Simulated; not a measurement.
# LaMoO3 (element-swapped structure): how the settings move a single-point run, part 2 of 2

Aim: see which settings change the result for LaMoO3 (element-swapped structure), by how much, and at what cost.

Reference level DFT LDA, plane waves, PAW, scalar-relativistic, collinear spin. The steps go on from the part before.

**5. Changed: mp_grid.shift [0.5, 0.5, 0.5], eigensolver.kind davidson, basis.precision f64**

input.yaml

```yaml
crystal:
  lattice:
    - [4.19863523, 0.0, 0.0]
    - [0.0, 4.19863523, 0.0]
    - [0.0, 0.0, 4.19863523]
  atoms:
    - { symbol: Mo, position: [0.0, 0.0, 0.0], spin: 0.7 }
    - { symbol: O, position: [0.5, 0.0, 0.0] }
    - { symbol: O, position: [0.0, 0.5, 0.0] }
    - { symbol: O, position: [0.0, 0.0, 0.5] }
    - { symbol: La, position: [0.5, 0.5, 0.5] }
kpoints:
  mp_grid: { grid: [4, 4, 4], shift: [0.5, 0.5, 0.5] }
magnetization:
  spin_polarized: true
scf:
  occupations: { method: gaussian, width: 0.0428 }
  eigensolver: { kind: davidson }
hamiltonian:
  pseudopotentials: { kind: paw }
  xc: lda
basis:
  ecutwfc: 420
  precision: f64
output:
  forces: true
  stress: true
  eigenvalues: true
```

On the command line:

```console
$ dft run input.yaml --threads 1 --pin off --max-ram 2560MiB --backend cpu --events-out ev --progress --plain --runs-dir out
```

Output:

```text
Warning: RAYON_NUM_THREADS=1 ignored (pool sized by the plan → 1); use --threads N
Engine: dft, aarch64-unknown-linux-gnu
Pseudopotentials: kind: paw
Pseudopotential: Mo, paw, valence charge 14, recommended cutoff 420 eV (normal), Mo.paw
Pseudopotential: O, paw, valence charge 6, recommended cutoff 420 eV (normal), O.paw
Pseudopotential: La, paw, valence charge 11, recommended cutoff 420 eV (normal), La.paw
Functional definition: SPW92
  exchange = slater_x
  correlation = pw_c
Crystal: 5 atoms, lattice volume = 74.016 Å³
Basis set: ecut = 420 eV, 1419 PW (Γ)
Bands: 27, of which v1, the nominal top of the filled ones, is band 22 counted from 1 (21 counted from 0)
Symmetry: 48 space group operations
Space group: Pm-3m (ITA 221), of the structure as read, at distance tolerance 4.2e-5 Å
Magnetic group: BNS 221.92 (UNI 1594), of the structure as read, at distance tolerance 4.2e-5 Å
k-points: 4 of 64
Non-local potential: Mo, projectors of the file, l = 0: 3, l = 1: 2, l = 2: 2, l = 3: 1
Non-local potential: O, projectors of the file, l = 0: 2, l = 1: 2, l = 2: 1
Non-local potential: La, projectors of the file, l = 0: 3, l = 1: 2, l = 2: 2, l = 3: 3
PAW form: soft (Blöchl's): semilocal exchange-correlation on the pseudo side does not see the compensation charge
PAW frozen core: Mo, regenerated for the run's functional, and the local potential with it (the file was generated under x = pbe(κ = 0.804, μ = 0.2195149727645171), c = pbe(β = 0.06672455060314922))
PAW frozen core: O, regenerated for the run's functional, and the local potential with it (the file was generated under x = pbe(κ = 0.804, μ = 0.2195149727645171), c = pbe(β = 0.06672455060314922))
PAW frozen core: La, regenerated for the run's functional, and the local potential with it (the file was generated under x = pbe(κ = 0.804, μ = 0.2195149727645171), c = pbe(β = 0.06672455060314922))
PAW one-centre angular grid: Mo, 590 points (default); XC on 64 Gauss nodes
PAW one-centre angular grid: O, 110 points (default); XC on 64 Gauss nodes
PAW one-centre angular grid: La, 590 points (default); XC on 64 Gauss nodes
Initial density: superposition of atomic densities (chi_scale 0.1, normalization cell, long waves kept (reshape's long-wave potential 0.00 eV rms))
Starting moments: Σ|m| = 0.7 μB on 1 of 5 sites
Initial wavefunctions: pseudopotential atomic-orbital guess
Functional: x = slater, c = lda
SCF iter   1: F=—  HF=-12586.262686 eV  |F-HF|=—  |Δ(HF+E_count)|=         —  Δρ=1.50e-1 (↑1.50e-1 ↓1.35e-1)  dr2=1.10e2  dr2_m=9.72e-2  M=0.083 μB ∫|m|=0.167 μB  β_m=0.30  ethr=1.00e-1  ⟨swp⟩=3.0  Hψ=591  notcnv=0
Mixer restart at iter 1: flushing history
preconditioner: auto → Kerker (q_TF=auto, 2.492 Å⁻¹)  [metal: Δε(μ)=0.023 eV  Ē_g=8.144 eV  σ=0.043 eV  W_gap=0.30  n_scr=18 (ndim 8)  ℏωp=24.8 eV  f_vac=0.000  D(μ)=40.57/eV (n_scr^D=1236)]
spin=Collinear: Kerker preconditioning applied to the charge; magnetization (m = ρ↑ − ρ↓) channel mixes plain (no charge-response kernel on spin).
iter 2 solved again at ethr=6.02e-3 eV; its pass at ethr=1.00e-1 eV (dr2=2.59e0 eV) is discarded
SCF iter   2: F=—  HF=-12589.173029 eV  |F-HF|=—  |Δ(HF+E_count)|=    2.91e0  Δρ=4.37e-2 (↑4.37e-2 ↓3.63e-2)  dr2=2.61e0  dr2_m=2.63e-1  M=1.500 μB ∫|m|=1.501 μB  β_m=0.28  ethr=6.02e-3  ⟨swp⟩=6.8  Hψ=1185  notcnv=0  defer=9
preconditioner: auto → Resta (q_TF=auto, 2.492 Å⁻¹)  ε∞=5.4  [insulator: Δε(μ)=0.246 eV  Ē_g=11.809 eV  σ=0.043 eV  W_gap=1.00  n_scr=18 (ndim 8)  ℏωp=24.8 eV  f_vac=0.000  D(μ)=0.00/eV (n_scr^D=0)  ε∞_Penn≈5.4]
spin=Collinear: Resta preconditioning applied to the charge; magnetization (m = ρ↑ − ρ↓) channel mixes plain (no charge-response kernel on spin).
SCF iter   3: F=—  HF=-12588.757578 eV  |F-HF|=—  |Δ(HF+E_count)|=   4.15e-1  Δρ=3.42e-2 (↑3.42e-2 ↓2.81e-2)  dr2=1.63e0  dr2_m=1.54e-1  M=1.500 μB ∫|m|=1.502 μB  β_m=0.64  ethr=6.02e-3  ⟨swp⟩=3.0  Hψ=449  notcnv=0  defer=17
SCF iter   4: F=—  HF=-12588.377521 eV  |F-HF|=—  |Δ(HF+E_count)|=   3.80e-1  Δρ=4.67e-3 (↑3.63e-3 ↓4.67e-3)  dr2=1.24e-2  dr2_m=6.09e-3  M=1.500 μB ∫|m|=1.504 μB  β_m=0.71  ethr=3.78e-3  ⟨swp⟩=6.0  Hψ=630  notcnv=0  defer=27
SCF iter   5: F=—  HF=-12588.398078 eV  |F-HF|=—  |Δ(HF+E_count)|=   2.06e-2  Δρ=4.53e-3 (↑4.53e-3 ↓1.56e-3)  dr2=3.44e-2  dr2_m=2.60e-3  M=1.500 μB ∫|m|=1.506 μB  β_m=0.71  ethr=2.89e-5  ⟨swp⟩=7.6  Hψ=853  notcnv=0  defer=24
SCF iter   6: F=—  HF=-12588.397756 eV  |F-HF|=—  |Δ(HF+E_count)|=   3.22e-4  Δρ=3.39e-3 (↑3.39e-3 ↓2.41e-3)  dr2=1.38e-2  dr2_m=2.67e-3  M=1.500 μB ∫|m|=1.506 μB  β_m=0.55  ethr=2.89e-5  ⟨swp⟩=6.6  Hψ=817  notcnv=0  defer=2
SCF iter   7: F=—  HF=-12588.395255 eV  |F-HF|=—  |Δ(HF+E_count)|=   2.50e-3  Δρ=1.57e-3 (↑1.57e-3 ↓7.63e-4)  dr2=2.56e-3  dr2_m=6.41e-4  M=1.500 μB ∫|m|=1.506 μB  β_m=0.78  ethr=2.89e-5  ⟨swp⟩=3.4  Hψ=470  notcnv=0
SCF iter   8: F=—  HF=-12588.395429 eV  |F-HF|=—  |Δ(HF+E_count)|=   1.74e-4  Δρ=2.93e-4 (↑1.89e-4 ↓2.93e-4)  dr2=1.74e-4  dr2_m=7.12e-6  M=1.500 μB ∫|m|=1.506 μB  β_m=0.85  ethr=5.94e-6  ⟨swp⟩=6.1  Hψ=620  notcnv=0
SCF iter   9: F=—  HF=-12588.395436 eV  |F-HF|=—  |Δ(HF+E_count)|=   6.60e-6  Δρ=2.61e-4 (↑2.61e-4 ↓4.48e-5)  dr2=1.21e-4  dr2_m=9.17e-6  M=1.500 μB ∫|m|=1.506 μB  β_m=0.84  ethr=4.05e-7  ⟨swp⟩=3.2  Hψ=424  notcnv=0
SCF iter  10: F=—  HF=-12588.395433 eV  |F-HF|=—  |Δ(HF+E_count)|=   2.47e-6  Δρ=1.46e-4 (↑1.46e-4 ↓5.43e-5)  dr2=5.71e-5  dr2_m=1.49e-6  M=1.500 μB ∫|m|=1.506 μB  β_m=0.82  ethr=2.82e-7  ⟨swp⟩=2.5  Hψ=397  notcnv=0
SCF iter  11: F=—  HF=-12588.395434 eV  |F-HF|=—  |Δ(HF+E_count)|=   7.43e-7  Δρ=7.06e-5 (↑7.06e-5 ↓3.10e-5)  dr2=1.26e-5  dr2_m=3.83e-7  M=1.500 μB ∫|m|=1.506 μB  β_m=0.83  ethr=1.33e-7  ⟨swp⟩=3.5  Hψ=409  notcnv=0
SCF iter  12: F=—  HF=-12588.395433 eV  |F-HF|=—  |Δ(HF+E_count)|=   1.14e-6  Δρ=1.33e-5 (↑1.25e-5 ↓1.33e-5)  dr2=7.38e-7  dr2_m=7.04e-9  M=1.500 μB ∫|m|=1.506 μB  β_m=0.92  ethr=2.93e-8  ⟨swp⟩=4.1  Hψ=422  notcnv=0
SCF iter  13: F=—  HF=-12588.395433 eV  |F-HF|=—  |Δ(HF+E_count)|=   4.40e-7  Δρ=2.06e-5 (↑2.06e-5 ↓1.24e-5)  dr2=1.10e-6  dr2_m=3.14e-8  M=1.500 μB ∫|m|=1.506 μB  β_m=0.92  ethr=1.72e-9  ⟨swp⟩=5.8  Hψ=628  notcnv=0
SCF iter  14: F=—  HF=-12588.395433 eV  |F-HF|=—  |Δ(HF+E_count)|=   1.95e-7  Δρ=6.38e-6 (↑6.38e-6 ↓1.91e-6)  dr2=9.39e-8  dr2_m=4.18e-9  M=1.500 μB ∫|m|=1.506 μB  β_m=0.96  ethr=1.72e-9  ⟨swp⟩=4.1  Hψ=474  notcnv=0
SCF iter  15: F=-12588.395433 eV  HF=-12588.395433 eV  |F-HF|=8.27e-9  |Δ(HF+E_count)|=   1.46e-8  Δρ=1.51e-6 (↑1.50e-6 ↓1.51e-6)  dr2=8.86e-9  dr2_m=1.54e-10  M=1.500 μB ∫|m|=1.506 μB  ethr=2.18e-10  ⟨swp⟩=5.4  Hψ=514  notcnv=0
SCF 1 converged in 15 iterations: F = -12588.395433 eV  dr2 = 8.86e-9
  Residual-converged pass: ⟨swp⟩=3.2  Hψ=444  notcnv=0  max |occ|·‖R‖ = 6.2e-6 eV (tolerance 6.7e-6 eV)  dr2=1.29e-8  dr2_m=1.72e-10  dr2_onsite=7.70e-10  max |Δocc| = 5.2e-13
SCF converged after 15 iterations
Magnetization: 1.5000 μB (22.2500 up, 20.7500 down)
Absolute magnetization: 1.5081 μB (∫|ρ↑−ρ↓|, with the PAW one-centre terms)
Spin contamination: 0.0089 ħ² per cell (⟨S²⟩ above its minimum at these occupations)
Per-site moments (μB) at R_I (Å): [(0.7137782928612793, 0.8659685161874999), (0.06953718165515793, 0.8659685161874999), (0.06953718165515813, 0.8659685161874999), (0.06953718165515803, 0.8659685161874999), (0.10761135325012218, 1.2246644201804675)]
Free energy (F): -12588.395433 eV
Harris-Foulkes:  -12588.395433 eV  (|F-HF|=8.27e-9)
Internal energy: -12588.395418 eV  (E = F + TS)
E sigma→0 (E₀):  -12588.395426 eV
Entropy (-TS):   -0.000015 eV (-0.003 meV/atom)
Fermi energy:    13.136906 eV
--- Per-component energies (eV) ---
  E_band       = -171.415746
  E_kinetic    = 1137.566027
  E_local      = -2533.172534  (includes V_loc(G=0)·N_el)
  E_nonlocal   = 401.070136
  E_hartree    = 898.251418
  E_xc         = -531.528296
  E_vxc        = -647.070310  (∫ρ·V_xc dr)
  E_paw        = -8776.089253  (= ΣΔE_a)
  E_vpaw       = -326.320784  (= ΣTr[D̂ρ^β])
  E_aug_tail   = 0.007410  (compensation charges beyond the density's cutoff)
  E_ewald      = -3185.586623
  E_core_change = 1.086297  (= ΣΔE_core)
  E_smearing   = -0.000015  (= −TS)
  E_closure    = 0.000000  (closes the sum)
  Σ components = -12588.395433   (vs F -12588.395433, Δ=0.00e0)
--- Forces (eV/Å), atoms counted from 1 ---
  atom   1  Mo     0.00000000    -0.00000000     0.00000000
  atom   2  O     -0.00000000    -0.00000000    -0.00000000
  atom   3  O      0.00000000     0.00000000     0.00000000
  atom   4  O      0.00000000    -0.00000000     0.00000000
  atom   5  La     0.00000000    -0.00000000     0.00000000
  max |Σ_I F_I| component: 4.18e-29 eV/Å
--- Stress (GPa, compression-positive) ---
      -27.440997      -0.000000       0.000000
       -0.000000     -27.440997       0.000000
        0.000000       0.000000     -27.440997
  P = ⅓ Tr σ = -27.4410 GPa (-274.410 kbar)
--- Band table (eV; the first three rows and the last of 8) ---
  k-point 0 ↑: bands = ["-49.3499", "-23.5366", "-23.5357", "-23.5357", "-21.1016", "-6.7802", "-6.1547", "-6.1547", "-4.6030", "-4.6030", "-4.4603", "6.8285", "7.1435", "7.1435", "7.7956", "7.7956", "8.3193", "8.6098", "8.8170", "8.8170", "11.5800", "11.6661", "11.6661", "13.3838", "13.3838", "13.8138", "13.8617"]
  k-point 1 ↑: bands = ["-49.3496", "-23.5652", "-23.5347", "-23.5345", "-21.0860", "-6.8902", "-6.0980", "-5.9760", "-4.6378", "-4.4969", "-4.2548", "5.7485", "6.6424", "7.0272", "7.0420", "7.1424", "8.0850", "8.4310", "8.4384", "8.5825", "11.7653", "12.8102", "12.8786", "13.5854", "13.7399", "13.8141", "13.8456"]
  k-point 2 ↑: bands = ["-49.3493", "-23.5631", "-23.5625", "-23.5334", "-21.0746", "-6.5485", "-6.1603", "-6.0125", "-4.6296", "-4.4263", "-4.3285", "5.6568", "5.8179", "5.8981", "6.8281", "6.9169", "7.6741", "8.3754", "8.5158", "9.2287", "12.9109", "13.0288", "13.2450", "13.6524", "13.7154", "13.7935", "13.8250"]
  k-point 3 ↓: bands = ["-48.6734", "-22.8533", "-22.8530", "-22.8530", "-21.0069", "-6.0474", "-5.7813", "-5.7813", "-4.7002", "-4.7002", "-4.4782", "5.8547", "6.0356", "6.0356", "6.4879", "6.7376", "6.7376", "9.2570", "9.2570", "9.4485", "13.6194", "13.6194", "13.7107", "13.7975", "13.8970", "13.8970", "14.0306"]
```

Wall time 3 s (1 thread of Arm Neoverse V2, shared host); peak memory 0.32 GiB.

Changing the k-point mesh, solver and arithmetic precision moves the energy by +13.7 meV/atom, and the pressure goes from -29.2 to -27.4 GPa and the absolute moment goes from 0.00 to 1.51 μB. The energy is not variational in the mesh, so the sign tells nothing. The moments differ too, so a change of magnetic state is mixed in. Of the settings changed, the mesh is the one that moves energies this far.

**6. Changed: chi_scale 0.0, eigensolver.kind davidson, dispersion d3bj, basis.precision f64**

input.yaml

```yaml
crystal:
  lattice:
    - [4.19863523, 0.0, 0.0]
    - [0.0, 4.19863523, 0.0]
    - [0.0, 0.0, 4.19863523]
  atoms:
    - { symbol: Mo, position: [0.0, 0.0, 0.0], spin: 0.7 }
    - { symbol: O, position: [0.5, 0.0, 0.0] }
    - { symbol: O, position: [0.0, 0.5, 0.0] }
    - { symbol: O, position: [0.0, 0.0, 0.5] }
    - { symbol: La, position: [0.5, 0.5, 0.5] }
kpoints:
  mp_grid: { grid: [4, 4, 4], shift: [0, 0, 0] }
magnetization:
  spin_polarized: true
scf:
  occupations: { method: gaussian, width: 0.0428 }
  initial_density: { chi_scale: 0.0 }
  eigensolver: { kind: davidson }
hamiltonian:
  pseudopotentials: { kind: paw }
  xc: lda
  dispersion: d3bj
basis:
  ecutwfc: 420
  precision: f64
output:
  forces: true
  stress: true
  eigenvalues: true
```

On the command line:

```console
$ dft run input.yaml --threads 1 --pin off --max-ram 2560MiB --backend cpu --events-out ev --progress --plain --runs-dir out
```

Output (excerpt; [...] marks lines left out):

```text
Warning: the engine holds no damping parameters fitted to this dispersion correction and functional, so the run takes those fitted to pbe (hamiltonian.dispersion, under Limitations)
Warning: RAYON_NUM_THREADS=1 ignored (pool sized by the plan → 1); use --threads N
[...]
[... 5 set-up lines as earlier in the session ...]
[...]
Crystal: 5 atoms, lattice volume = 74.016 Å³
Basis set: ecut = 420 eV, 1419 PW (Γ)
Bands: 27, of which v1, the nominal top of the filled ones, is band 22 counted from 1 (21 counted from 0)
[... 2 set-up lines as earlier in the session ...]
Magnetic group: BNS 221.92 (UNI 1594), of the structure as read, at distance tolerance 4.2e-5 Å
k-points: 10 of 64
[...]
Starting moments: Σ|m| = 0.7 μB on 1 of 5 sites
[...]
WARN: the starting moments were not kept: the SCF closed with an absolute magnetisation of 8.9e-6 μB, where they sum to 0.7 μB in size (1 site). That is at most 0.1 of that sum. Measured as dr2_m measures the in/out step, that magnetisation stands 1.2e-11 eV from none, at or under the [...]
SCF converged after 13 iterations
Magnetization: -0.0000 μB (21.5000 up, 21.5000 down)
Absolute magnetization: 0.0000 μB (∫|ρ↑−ρ↓|, with the PAW one-centre terms)
Spin contamination: 0.0000 ħ² per cell (⟨S²⟩ above its minimum at these occupations)
Per-site moments (μB) at R_I (Å): [(-3.545720220309933e-6, 0.8659685161874999), (3.79269964039624e-8, 0.8659685161874999), (3.792699625428156e-8, 0.8659685161874999), (3.7926996367316716e-8, 0.8659685161874999), (1.4898901114977087e-6, 1.2246644201804675)]
Free energy (F): -12589.733145 eV
[...]
E sigma→0 (E₀):  -12589.732618 eV
Entropy (-TS):   -0.001054 eV (-0.211 meV/atom)
Fermi energy:    12.909948 eV
[...]
--- Forces (eV/Å), atoms counted from 1 ---
  atom   1  Mo    -0.00000000     0.00000000    -0.00000000
  atom   2  O     -0.00000000    -0.00000000    -0.00000000
  atom   3  O      0.00000000     0.00000000     0.00000000
  atom   4  O      0.00000000     0.00000000     0.00000000
  atom   5  La     0.00000000    -0.00000000    -0.00000000
[...]
--- Stress (GPa, compression-positive) ---
      -31.863794      -0.000000       0.000000
        0.000000     -31.863794       0.000000
       -0.000000       0.000000     -31.863794
  P = ⅓ Tr σ = -31.8638 GPa (-318.638 kbar)
--- Band table (eV; the first three rows and the last of 20) ---
[... band rows left out ...]
[...]
```

Wall time 5.6 s (1 thread of Arm Neoverse V2, shared host); peak memory 0.34 GiB.

The energy moves by -253.8 meV/atom, nearly all of it the dispersion term itself (-253.8 meV/atom); that offset belongs to the model and is no gain or loss of stability; the pressure goes from -29.2 to -31.9 GPa. The damping parameters are borrowed, as the log notes.

**7. All runs together**

What follows sums up all 2 parts.

| run | ending | energy change | pressure (GPa) | gap (eV) | abs. moment (μB) | force (eV/Å) | cycles | time |
| --- | --- | --- | --- | --- | --- | --- | --- | --- |
| reference | converged | 0 | -29.2 | 0.00 | 0.00 | 0.00 | 12 | 5 s |
| 1: eigensolver.kind davidson | converged | 0.0 meV/atom | -29.2 | 0.00 | 0.00 | 0.00 | 13 | 5.5 s |
| 2: dr2_threshold 1.0e-05 | converged | 0.0 meV/atom | -29.2 | 0.00 | 0.00 | 0.00 | 12 | 4.4 s |
| 3: mp_grid.shift [0.5, 0.5, 0.5], eigensolver.kind davidson, basis.precision f64 | converged | +13.7 meV/atom | -27.4 | - | 1.51 | 0.00 | 15 | 3 s |
| 4: chi_scale 0.0, eigensolver.kind davidson, dispersion d3bj, basis.precision f64 | converged | -253.8 meV/atom (offset of the dispersion model) | -31.9 | 0.00 | 0.00 | 0.00 | 13 | 5.6 s |

Times don't compare one to one where runs were asked for different outputs or read a saved state (see the inputs); cycles may leave out searches for a lower state.

Residual by cycle in the longest SCF loop of each run; runs are numbered as in the table. The quantity is the density residual dr2, in eV.

```csv
cycle,reference,run 1,run 2,run 3,run 4
1,111,111,111,110,21.1
2,2.47,2.46,2.47,2.61,6.6
4,0.127,0.0257,0.127,0.0124,0.13
5,0.0139,0.0188,0.0139,0.0344,0.0446
6,0.00118,0.00465,0.00118,0.0138,0.00705
7,4.5e-4,6.4e-4,4.5e-4,0.00256,0.00133
9,1.0e-6,6.2e-6,1.1e-6,1.2e-4,1.3e-5
10,1.3e-7,8.4e-7,1.3e-7,5.7e-5,1.2e-6
11,9.8e-10,1.4e-7,1.8e-9,1.3e-5,1.1e-7
12,5.3e-10,8.7e-9,1.3e-9,7.4e-7,2.1e-8
14,-,-,-,9.4e-8,-
15,-,-,-,8.9e-9,-
```

**Reading.** Of the converged runs whose energies compare with the reference's, «mp_grid.shift [0.5, 0.5, 0.5], eigensolver.kind davidson, basis.precision f64» moves the energy most (+13.7 meV/atom). The structure is not at rest: the sound run finds -29 GPa, so these are no properties of the relaxed crystal. 

The reference is no final answer either: its mesh is coarse for a cell with so small a gap or none; the structure is made up and not relaxed.
